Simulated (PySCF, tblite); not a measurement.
# C₃H₃FO₃: deprotonation

What do calculations give for the deprotonation of C₃H₃FO₃ (`O=C1OC[C@H](F)O1`)?

Programs: tblite 0.8.0 and PySCF 2.14.0, with routines of our own; each step states its level. All values are computed. Atoms count from 0.

## 1. The starting structure

10 atoms, charge 0, multiplicity 1; geometry from: start built from the parent or by distance geometry.

## 2. Optimising the geometry with GFN2-xTB

Job settings and geometry (Å):

```
{"job": {"kind": "relax", "xc": "GFN2-xTB", "basis": "xTB"}, "charge": 0, "multiplicity": 1}
O      2.703000    -0.302000     0.175300
C      1.467900    -0.148200     0.077500
O      0.883300     1.001900    -0.258600
C     -0.522600     0.835300    -0.077800
C     -0.673200    -0.667400    -0.079300
F     -1.622900    -1.068600     0.784600
O      0.576300    -1.138300     0.343700
H     -0.795600     1.262100     0.912100
H     -1.088600     1.304900    -0.846600
H     -0.909700    -1.070300    -1.076000
```

Launch:

```sh
$ OMP_NUM_THREADS=1 python redox_run.py task.json out
```

This one command runs all jobs of the session in turn.

The program printed:

```text
step      E/eV     max force
  0    -677.52003    5.012
  1    -677.48702    8.102
  2    -677.72997    1.330
  3    -677.74453    0.340
  4    -677.75028    0.268
  5    -677.75546    0.496
  6    -677.76537    0.569
  7    -677.77275    0.354
  8    -677.78054    0.283
  9    -677.78756    0.334
 10    -677.79424    0.390
 11    -677.80154    0.339
 12    -677.81122    0.364
 13    -677.82368    0.495
 14    -677.83761    0.632
 15    -677.85108    0.446
 16    -677.86057    0.268
 17    -677.86679    0.292
 18    -677.87201    0.393
 19    -677.87656    0.317
 20    -677.87816    0.230
 21    -677.88260    0.288
 22    -677.88499    0.262
 23    -677.88966    0.170
 24    -677.89015    0.085
 25    -677.89043    0.052
 26    -677.89061    0.060
 27    -677.89082    0.061
 28    -677.89091    0.036
 29    -677.89098    0.023
 30    -677.89104    0.036
 31    -677.89112    0.050
 32    -677.89121    0.044
 33    -677.89130    0.022
 34    -677.89137    0.024
 35    -677.89142    0.031
 36    -677.89145    0.025
 37    -677.89147    0.011
 38    -677.89148    0.016
 39    -677.89149    0.010
 40    -677.89150    0.006
```

Step by step: (not every step is listed) (the energy doesn't fall at every step)

| step | energy from step 0 (eV) | largest force (eV/Å) |
| --- | --- | --- |
| 0 | 0.0000 | 5.0120 |
| 1 | 0.0330 | 8.1019 |
| 2 | -0.2099 | 1.3297 |
| 3 | -0.2245 | 0.3403 |
| 4 | -0.2302 | 0.2676 |
| 5 | -0.2354 | 0.4958 |
| 6 | -0.2453 | 0.5689 |
| 7 | -0.2527 | 0.3537 |
| 8 | -0.2605 | 0.2826 |
| 10 | -0.2742 | 0.3901 |
| 12 | -0.2912 | 0.3641 |
| 14 | -0.3176 | 0.6317 |
| 16 | -0.3405 | 0.2680 |
| 18 | -0.3520 | 0.3928 |
| 20 | -0.3581 | 0.2297 |
| 22 | -0.3650 | 0.2623 |
| 24 | -0.3701 | 0.0849 |
| 26 | -0.3706 | 0.0601 |
| 28 | -0.3709 | 0.0362 |
| 30 | -0.3710 | 0.0358 |
| 32 | -0.3712 | 0.0442 |
| 34 | -0.3713 | 0.0238 |
| 35 | -0.3714 | 0.0306 |
| 36 | -0.3714 | 0.0248 |
| 37 | -0.3714 | 0.0110 |
| 38 | -0.3714 | 0.0158 |
| 39 | -0.3715 | 0.0104 |
| 40 | -0.3715 | 0.0058 |

Distances of close pairs at the start and the end, largest changes first:

| bond | before (Å) | after (Å) | change (Å) |
| --- | --- | --- | --- |
| O0–C1 | 1.248 | 1.178 | -0.070 |
| C3–C4 | 1.510 | 1.541 | +0.031 |
| C3–H8 | 1.064 | 1.093 | +0.029 |
| C4–F5 | 1.345 | 1.369 | +0.024 |
| C4–O6 | 1.401 | 1.380 | -0.020 |
| C3–H7 | 1.112 | 1.093 | -0.019 |
| O2–C3 | 1.427 | 1.411 | -0.016 |
| C1–O6 | 1.359 | 1.367 | +0.008 |

The end geometry stands in the next job.

## 3. Harmonic vibrations with GFN2-xTB

Job settings and geometry (Å):

```
{"job": {"kind": "ir", "xc": "GFN2-xTB", "basis": "xTB"}, "charge": 0, "multiplicity": 1}
O      2.665996    -0.296657     0.244149
C      1.504973    -0.146098     0.110158
O      0.863370     1.030006     0.130887
C     -0.518514     0.850159    -0.089807
C     -0.676575    -0.682761    -0.106132
F     -1.301007    -1.099732     1.038668
O      0.618500    -1.159764    -0.125915
H     -1.083178     1.295178     0.733104
H     -0.800082     1.312345    -1.039415
H     -1.255717    -1.093367    -0.940754
```

The program printed:

```text
mode    cm-1     km/mol
  1     104.9      4.50
  2     173.5      2.03
  3     378.2     11.70
  4     457.4      5.26
  5     522.4      6.57
  6     686.4      6.86
  7     706.4     48.56
  8     767.2     28.52
  9     877.6     31.74
 10     920.9     32.49
 11     997.7    122.70
 12    1031.6    358.16
 13    1071.3    105.94
 14    1079.4      6.98
 15    1118.6    251.18
 16    1150.0     24.01
 17    1221.6     77.53
 18    1270.0     22.35
 19    1294.3     15.67
 20    1442.0     10.83
 21    1888.7    720.94
 22    2948.8     10.85
 23    2969.8     10.23
 24    2984.7      1.91
ZPE 167.857  H(298)-E 185.034  G(298)-E 89.680 kJ/mol  S 319.82 J/(mol K)
```

The strongest bands and the atoms that carry them (share of the mass-weighted mode):

| cm⁻¹ | km/mol | atoms |
| --- | --- | --- |
| 706 | 48.6 | C1 65 % |
| 921 | 32.5 | O6 43 %, O2 25 % |
| 998 | 122.7 | C4 42 %, C3 15 %, H7 15 %, H9 13 % |
| 1032 | 358.2 | C1 39 %, O2 21 %, C4 12 % |
| 1071 | 105.9 | C4 32 %, C3 14 %, H7 13 %, H8 11 % |
| 1119 | 251.2 | O2 25 %, C3 23 %, O6 19 %, C4 13 % |
| 1222 | 77.5 | H9 53 %, C4 27 % |
| 1889 | 720.9 | C1 63 %, O0 37 % |

## 4. Optimising the geometry at PBE0-D3(BJ)/ma-def2-SVP

Settings changed since step 3:

```diff
@@ -1,2 +1,2 @@
-{"job": {"kind": "ir", "xc": "GFN2-xTB", "basis": "xTB"}, "charge": 0, "multiplicity": 1}
+{"job": {"xc": "PBE0", "basis": "ma-def2-SVP", "d3": "d3bj", "grid": 1, "kind": "geom"}, "charge": 0, "multiplicity": 1}
 O      2.665996    -0.296657     0.244149
```

The program printed:

```text
step   0  E = -440.88090536  max force = 0.009718
step   1  E = -440.88170789  max force = 0.001788
step   2  E = -440.88172042  max force = 0.001923
step   3  E = -440.88158958  max force = 0.003067
step   4  E = -440.88169174  max force = 0.000777
step   5  E = -440.88170747  max force = 0.000343
step   6  E = -440.88170803  max force = 0.000057
optimisation converged
```

Run time: 66 s. Hardware: 1 thread of Arm Neoverse N1, shared host; peak memory 0.52 GiB.

The steps of the relaxation: (the energy doesn't fall at every step)

| step | energy from step 0 (eV) | largest force component (eV/Å) |
| --- | --- | --- |
| 0 | 0.0000 | 0.4997 |
| 1 | -0.0218 | 0.0919 |
| 2 | -0.0222 | 0.0989 |
| 3 | -0.0186 | 0.1577 |
| 4 | -0.0214 | 0.0400 |
| 5 | -0.0218 | 0.0176 |
| 6 | -0.0218 | 0.0029 |

Distances of close pairs at the start and the end, largest changes first:

| bond | before (Å) | after (Å) | change (Å) |
| --- | --- | --- | --- |
| C3–C4 | 1.541 | 1.524 | -0.018 |
| C3–H8 | 1.093 | 1.101 | +0.008 |
| C4–O6 | 1.380 | 1.386 | +0.006 |
| C3–H7 | 1.093 | 1.097 | +0.005 |
| C1–O2 | 1.340 | 1.344 | +0.004 |
| C4–F5 | 1.369 | 1.365 | -0.004 |
| O0–C1 | 1.178 | 1.182 | +0.004 |
| O2–C3 | 1.411 | 1.414 | +0.003 |

The next job starts from the end point, and lists it.

| at the end point | value |
| --- | --- |
| point group (found at 0.08 Å tolerance) | C1 |
| rotational constants (GHz, main isotopes) | 5.580, 2.441, 1.963 |
| dipole moment (D) | 5.00 |

## 5. Single point (C₃H₃FO₃): PBE0-D3(BJ)/ma-def2-TZVP

Geometry: PBE0-D3(BJ)/ma-def2-SVP.

Job settings and geometry (Å):

```
{"job": {"kind": "sp", "xc": "PBE0", "basis": "ma-def2-TZVP", "d3": "d3bj", "grid": 2}, "charge": 0, "multiplicity": 1}
O      2.650786    -0.430117     0.174102
C      1.490879    -0.228561     0.069312
O      0.918401     0.935754    -0.281982
C     -0.477504     0.762920    -0.427870
C     -0.732106    -0.569249     0.266250
F     -1.148972    -0.373096     1.551413
O      0.518020    -1.167220     0.273595
H     -1.009504     1.589452     0.059913
H     -0.736794     0.724312    -1.497595
H     -1.456966    -1.233968    -0.223664
```

The program printed:

```text
coarse grid: 9464 points
cycle   1  E = -441.1632840468  dE =  1.544e+00  |g| = 1.120e+00  |ddm| = 2.506e+00
cycle   2  E = -440.6712502709  dE =  4.920e-01  |g| = 2.020e+00  |ddm| = 1.967e+00
cycle   3  E = -441.3640833638  dE = -6.928e-01  |g| = 3.023e-01  |ddm| = 1.382e+00
cycle   4  E = -441.3791345460  dE = -1.505e-02  |g| = 9.497e-02  |ddm| = 2.182e-01
cycle   5  E = -441.3805631805  dE = -1.429e-03  |g| = 1.301e-02  |ddm| = 4.907e-02
cycle   6  E = -441.3805925050  dE = -2.932e-05  |g| = 6.371e-03  |ddm| = 1.070e-02
cycle   7  E = -441.3805990914  dE = -6.586e-06  |g| = 1.857e-03  |ddm| = 4.028e-03
final grid: 94968 points
cycle   8  E = -441.3804118440  dE = -5.814e-05  |g| = 1.342e-02  |ddm| = 6.469e-02
cycle   9  E = -441.3803687046  dE =  4.314e-05  |g| = 2.077e-02  |ddm| = 1.805e-02
cycle  10  E = -441.3804403438  dE = -7.164e-05  |g| = 2.180e-03  |ddm| = 1.233e-02
cycle  11  E = -441.3804411191  dE = -7.752e-07  |g| = 5.265e-04  |ddm| = 1.431e-03
cycle  12  E = -441.3804411638  dE = -4.474e-08  |g| = 1.243e-04  |ddm| = 3.481e-04
cycle  13  E = -441.3804411664  dE = -2.605e-09  |g| = 5.122e-05  |ddm| = 1.079e-04
converged SCF energy = -441.3804411664
```

It took 22 s on 1 thread of Arm Neoverse N1, shared host; peak memory 0.7 GiB.

## 6. Relaxing the molecule with GFN2-xTB

This step treats C₃H₂FO₃−, `O=C1OC[C-](F)O1`.

Job settings and geometry (Å):

```
{"job": {"kind": "relax", "xc": "GFN2-xTB", "basis": "xTB"}, "charge": -1, "multiplicity": 1}
O      2.667000    -0.436200     0.168800
C      1.480100    -0.219900     0.046300
O      0.935800     0.928100    -0.278800
C     -0.480000     0.777500    -0.448500
C     -0.735300    -0.573100     0.277600
F     -1.160000    -0.374800     1.542600
O      0.518400    -1.161400     0.262600
H     -0.998100     1.598500     0.064900
H     -0.727800     0.717500    -1.498800
```

The program printed:

```text
step      E/eV     max force
  0    -668.81905    5.223
  1    -669.29921    1.523
  2    -669.34044    0.570
  3    -669.35209    0.271
  4    -669.35586    0.213
  5    -669.35941    0.245
  6    -669.36141    0.158
  7    -669.36289    0.112
  8    -669.36410    0.085
  9    -669.36477    0.068
 10    -669.36527    0.066
 11    -669.36565    0.049
 12    -669.36603    0.057
 13    -669.36633    0.043
 14    -669.36654    0.041
 15    -669.36666    0.033
 16    -669.36675    0.032
 17    -669.36683    0.028
 18    -669.36692    0.028
 19    -669.36702    0.033
 20    -669.36716    0.041
 21    -669.36732    0.042
 22    -669.36745    0.031
 23    -669.36753    0.018
 24    -669.36758    0.017
 25    -669.36760    0.012
 26    -669.36761    0.011
 27    -669.36762    0.010
```

Relaxation path:

| step | energy from step 0 (eV) | largest force (eV/Å) |
| --- | --- | --- |
| 0 | 0.0000 | 5.2232 |
| 1 | -0.4802 | 1.5228 |
| 2 | -0.5214 | 0.5697 |
| 3 | -0.5330 | 0.2714 |
| 4 | -0.5368 | 0.2134 |
| 5 | -0.5404 | 0.2455 |
| 6 | -0.5424 | 0.1584 |
| 7 | -0.5438 | 0.1121 |
| 8 | -0.5451 | 0.0847 |
| 9 | -0.5457 | 0.0684 |
| 10 | -0.5462 | 0.0662 |
| 11 | -0.5466 | 0.0490 |
| 12 | -0.5470 | 0.0574 |
| 13 | -0.5473 | 0.0432 |
| 14 | -0.5475 | 0.0413 |
| 15 | -0.5476 | 0.0331 |
| 16 | -0.5477 | 0.0320 |
| 17 | -0.5478 | 0.0277 |
| 18 | -0.5479 | 0.0275 |
| 19 | -0.5480 | 0.0331 |
| 20 | -0.5481 | 0.0412 |
| 21 | -0.5483 | 0.0423 |
| 22 | -0.5484 | 0.0309 |
| 23 | -0.5485 | 0.0185 |
| 24 | -0.5485 | 0.0170 |
| 25 | -0.5486 | 0.0121 |
| 26 | -0.5486 | 0.0108 |
| 27 | -0.5486 | 0.0097 |

Distances of close pairs at the start and the end, largest changes first:

| bond | before (Å) | after (Å) | change (Å) |
| --- | --- | --- | --- |
| C4–F5 | 1.349 | 1.475 | +0.126 |
| C4–O6 | 1.385 | 1.463 | +0.078 |
| C1–O6 | 1.363 | 1.304 | -0.059 |
| C1–O2 | 1.311 | 1.350 | +0.039 |
| C3–H8 | 1.081 | 1.099 | +0.018 |
| C3–C4 | 1.555 | 1.542 | -0.013 |
| O0–C1 | 1.213 | 1.208 | -0.005 |
| C3–H7 | 1.098 | 1.094 | -0.004 |

The end geometry stands in the next job.

## 7. Vibrational analysis with GFN2-xTB

Job settings and geometry (Å):

```
{"job": {"kind": "ir", "xc": "GFN2-xTB", "basis": "xTB"}, "charge": -1, "multiplicity": 1}
O      2.662726    -0.411706     0.173927
C      1.470016    -0.246115     0.080785
O      0.944571     0.924914    -0.339122
C     -0.475264     0.750255    -0.433091
C     -0.791562    -0.630407     0.175222
F     -1.151784    -0.326062     1.572415
O      0.566518    -1.157676     0.311284
H     -0.975607     1.569341     0.091836
H     -0.749285     0.783638    -1.496478
```

The program printed:

```text
mode    cm-1     km/mol
  1     108.5      6.01
  2     182.2      0.44
  3     370.5      4.78
  4     424.2     13.01
  5     506.9     12.57
  6     667.3     43.94
  7     708.7     18.45
  8     755.8    172.48
  9     770.7      9.13
 10     880.0     24.00
 11     952.4     29.65
 12     966.7     21.79
 13    1001.6     58.28
 14    1013.2    149.61
 15    1158.6     26.69
 16    1189.4    299.54
 17    1283.7    145.92
 18    1477.8      5.03
 19    1773.8    753.79
 20    2883.7    121.77
 21    2944.2     67.48
ZPE 131.707  H(298)-E 149.079  G(298)-E 53.568 kJ/mol  S 320.34 J/(mol K)
```

The strongest bands and the atoms that carry them (share of the mass-weighted mode):

| cm⁻¹ | km/mol | atoms |
| --- | --- | --- |
| 756 | 172.5 | C1 28 %, C4 23 %, F5 16 % |
| 1002 | 58.3 | C3 25 %, C4 24 %, H7 20 %, H8 18 % |
| 1013 | 149.6 | O2 37 %, C3 30 % |
| 1189 | 299.5 | C1 46 %, O6 27 %, H8 17 % |
| 1284 | 145.9 | H8 39 %, H7 19 %, C3 16 %, C1 15 % |
| 1774 | 753.8 | C1 66 %, O0 33 % |
| 2884 | 121.8 | H8 87 % |
| 2944 | 67.5 | H7 88 % |

## 8. Optimising the geometry at PBE0-D3(BJ)/ma-def2-SVP

This step treats C₃H₂FO₃−, `O=C1OC[C-](F)O1`.

Settings changed since step 7:

```diff
@@ -1,2 +1,2 @@
-{"job": {"kind": "ir", "xc": "GFN2-xTB", "basis": "xTB"}, "charge": -1, "multiplicity": 1}
+{"job": {"xc": "PBE0", "basis": "ma-def2-SVP", "d3": "d3bj", "grid": 1, "kind": "geom"}, "charge": -1, "multiplicity": 1}
 O      2.662726    -0.411706     0.173927
```

The program printed:

```text
step   0  E = -440.26835115  max force = 0.020583
step   1  E = -440.27135598  max force = 0.007680
step   2  E = -440.26955335  max force = 0.009123
step   3  E = -440.27127519  max force = 0.004010
step   4  E = -440.27153190  max force = 0.002413
step   5  E = -440.27129098  max force = 0.005588
step   6  E = -440.27153394  max force = 0.002655
step   7  E = -440.27159093  max force = 0.000769
step   8  E = -440.27159716  max force = 0.001596
step   9  E = -440.27160460  max force = 0.000930
step  10  E = -440.27161030  max force = 0.000355
optimisation converged
```

Wall time 95 s (1 thread of Arm Neoverse N1, shared host); peak memory 0.5 GiB.

The steps of the relaxation: (the energy doesn't fall at every step)

| step | energy from step 0 (eV) | largest force component (eV/Å) |
| --- | --- | --- |
| 0 | 0.0000 | 1.0584 |
| 1 | -0.0818 | 0.3949 |
| 2 | -0.0327 | 0.4691 |
| 3 | -0.0796 | 0.2062 |
| 4 | -0.0866 | 0.1241 |
| 5 | -0.0800 | 0.2873 |
| 6 | -0.0866 | 0.1365 |
| 7 | -0.0882 | 0.0395 |
| 8 | -0.0883 | 0.0821 |
| 9 | -0.0885 | 0.0478 |
| 10 | -0.0887 | 0.0183 |

Close pairs (by a distance rule), those that changed most:

| bond | before (Å) | after (Å) | change (Å) |
| --- | --- | --- | --- |
| C3–C4 | 1.542 | 1.510 | -0.031 |
| C1–O6 | 1.304 | 1.331 | +0.027 |
| C4–F5 | 1.475 | 1.454 | -0.021 |
| O2–C3 | 1.434 | 1.451 | +0.017 |
| C1–O2 | 1.350 | 1.343 | -0.007 |
| C3–H8 | 1.099 | 1.104 | +0.005 |
| C3–H7 | 1.094 | 1.099 | +0.005 |
| C4–O6 | 1.463 | 1.466 | +0.003 |

The final coordinates are the input of the step that follows.

| at the end point | value |
| --- | --- |
| point group (found at 0.08 Å tolerance) | C1 |
| rotational constants (GHz, main isotopes) | 5.459, 2.545, 2.102 |

## 9. Single point (C3H2FO3−, O=C1OC[C-](F)O1): PBE0-D3(BJ)/ma-def2-TZVP

Geometry: PBE0-D3(BJ)/ma-def2-SVP.

Job settings and geometry (Å):

```
{"job": {"kind": "sp", "xc": "PBE0", "basis": "ma-def2-TZVP", "d3": "d3bj", "grid": 2}, "charge": -1, "multiplicity": 1}
O      2.631517    -0.418519    -0.276937
C      1.442880    -0.232617    -0.181300
O      0.885270     0.989144    -0.185933
C     -0.551626     0.791537    -0.214505
C     -0.802071    -0.630557     0.228110
F     -0.710451    -0.544195     1.676687
O      0.513922    -1.183166    -0.107058
H     -1.025962     1.522630     0.454766
H     -0.881071     0.963363    -1.253802
```

The program printed:

```text
coarse grid: 8848 points
cycle   1  E = -440.5458205660  dE =  1.271e+00  |g| = 1.117e+00  |ddm| = 2.510e+00
cycle   2  E = -440.1776188064  dE =  3.682e-01  |g| = 1.872e+00  |ddm| = 2.001e+00
cycle   3  E = -440.7536464770  dE = -5.760e-01  |g| = 2.526e-01  |ddm| = 1.305e+00
cycle   4  E = -440.7644309902  dE = -1.078e-02  |g| = 9.815e-02  |ddm| = 2.421e-01
cycle   5  E = -440.7659791724  dE = -1.548e-03  |g| = 1.987e-02  |ddm| = 6.050e-02
cycle   6  E = -440.7660565708  dE = -7.740e-05  |g| = 8.056e-03  |ddm| = 2.660e-02
cycle   7  E = -440.7660681358  dE = -1.156e-05  |g| = 2.068e-03  |ddm| = 6.763e-03
cycle   8  E = -440.7660688066  dE = -6.708e-07  |g| = 7.920e-04  |ddm| = 2.372e-03
final grid: 89600 points
cycle   9  E = -440.7672079951  dE = -5.050e-05  |g| = 1.399e-02  |ddm| = 7.623e-02
cycle  10  E = -440.7671625314  dE =  4.546e-05  |g| = 2.129e-02  |ddm| = 2.244e-02
cycle  11  E = -440.7672413424  dE = -7.881e-05  |g| = 1.196e-03  |ddm| = 1.377e-02
cycle  12  E = -440.7672415020  dE = -1.596e-07  |g| = 6.917e-04  |ddm| = 1.156e-03
cycle  13  E = -440.7672415834  dE = -8.145e-08  |g| = 1.084e-04  |ddm| = 5.469e-04
cycle  14  E = -440.7672415856  dE = -2.119e-09  |g| = 4.009e-05  |ddm| = 1.965e-04
converged SCF energy = -440.7672415856
```

It took 20 s on 1 thread of Arm Neoverse N1, shared host; peak memory 0.69 GiB.

## 10. Single point (C3H3FO3): PBE0-D3(BJ)/ma-def2-TZVP in dichloromethane

Geometry: PBE0-D3(BJ)/ma-def2-SVP.

Job settings and geometry (Å):

```
{"job": {"kind": "sp", "xc": "PBE0", "basis": "ma-def2-TZVP", "d3": "d3bj", "grid": 2, "solvent": "dichloromethane"}, "charge": 0, "multiplicity": 1}
O      2.650786    -0.430117     0.174102
C      1.490879    -0.228561     0.069312
O      0.918401     0.935754    -0.281982
C     -0.477504     0.762920    -0.427870
C     -0.732106    -0.569249     0.266250
F     -1.148972    -0.373096     1.551413
O      0.518020    -1.167220     0.273595
H     -1.009504     1.589452     0.059913
H     -0.736794     0.724312    -1.497595
H     -1.456966    -1.233968    -0.223664
```

The program printed:

```text
final grid: 94968 points
cycle   1  E = -441.3920063178  dE = -1.427e-03  |g| = 4.930e-02  |ddm| = 2.683e-01
cycle   2  E = -441.3911554318  dE =  8.509e-04  |g| = 8.739e-02  |ddm| = 8.325e-02
cycle   3  E = -441.3924720729  dE = -1.317e-03  |g| = 7.368e-03  |ddm| = 4.959e-02
cycle   4  E = -441.3924810596  dE = -8.987e-06  |g| = 2.780e-03  |ddm| = 5.810e-03
cycle   5  E = -441.3924823711  dE = -1.312e-06  |g| = 7.175e-04  |ddm| = 1.876e-03
cycle   6  E = -441.3924824498  dE = -7.877e-08  |g| = 2.696e-04  |ddm| = 6.518e-04
cycle   7  E = -441.3924824631  dE = -1.329e-08  |g| = 5.414e-05  |ddm| = 1.943e-04
cycle   8  E = -441.3924824636  dE = -5.106e-10  |g| = 2.066e-05  |ddm| = 4.520e-05
converged SCF energy = -441.3924824636
```

It took 21 s on 1 thread of Arm Neoverse N1, shared host; peak memory 0.77 GiB.

## 11. Single point (C3H2FO3−, O=C1OC[C-](F)O1): PBE0-D3(BJ)/ma-def2-TZVP in dichloromethane

Geometry: PBE0-D3(BJ)/ma-def2-SVP.

Job settings and geometry (Å):

```
{"job": {"kind": "sp", "xc": "PBE0", "basis": "ma-def2-TZVP", "d3": "d3bj", "grid": 2, "solvent": "dichloromethane"}, "charge": -1, "multiplicity": 1}
O      2.631517    -0.418519    -0.276937
C      1.442880    -0.232617    -0.181300
O      0.885270     0.989144    -0.185933
C     -0.551626     0.791537    -0.214505
C     -0.802071    -0.630557     0.228110
F     -0.710451    -0.544195     1.676687
O      0.513922    -1.183166    -0.107058
H     -1.025962     1.522630     0.454766
H     -0.881071     0.963363    -1.253802
```

The program printed:

```text
final grid: 89600 points
cycle   1  E = -440.8500918674  dE = -1.829e-03  |g| = 3.661e-02  |ddm| = 5.020e-01
cycle   2  E = -440.8498458579  dE =  2.460e-04  |g| = 5.454e-02  |ddm| = 1.017e-01
cycle   3  E = -440.8504166901  dE = -5.708e-04  |g| = 7.331e-03  |ddm| = 3.941e-02
cycle   4  E = -440.8504256564  dE = -8.966e-06  |g| = 2.555e-03  |ddm| = 9.328e-03
cycle   5  E = -440.8504269427  dE = -1.286e-06  |g| = 7.078e-04  |ddm| = 5.872e-03
cycle   6  E = -440.8504270283  dE = -8.561e-08  |g| = 3.683e-04  |ddm| = 2.216e-03
cycle   7  E = -440.8504270508  dE = -2.249e-08  |g| = 1.055e-04  |ddm| = 6.582e-04
cycle   8  E = -440.8504270530  dE = -2.130e-09  |g| = 2.709e-05  |ddm| = 2.036e-04
converged SCF energy = -440.8504270530
```

Wall time 20 s (1 thread of Arm Neoverse N1, shared host); peak memory 0.75 GiB.

[end of part 1 of 4]
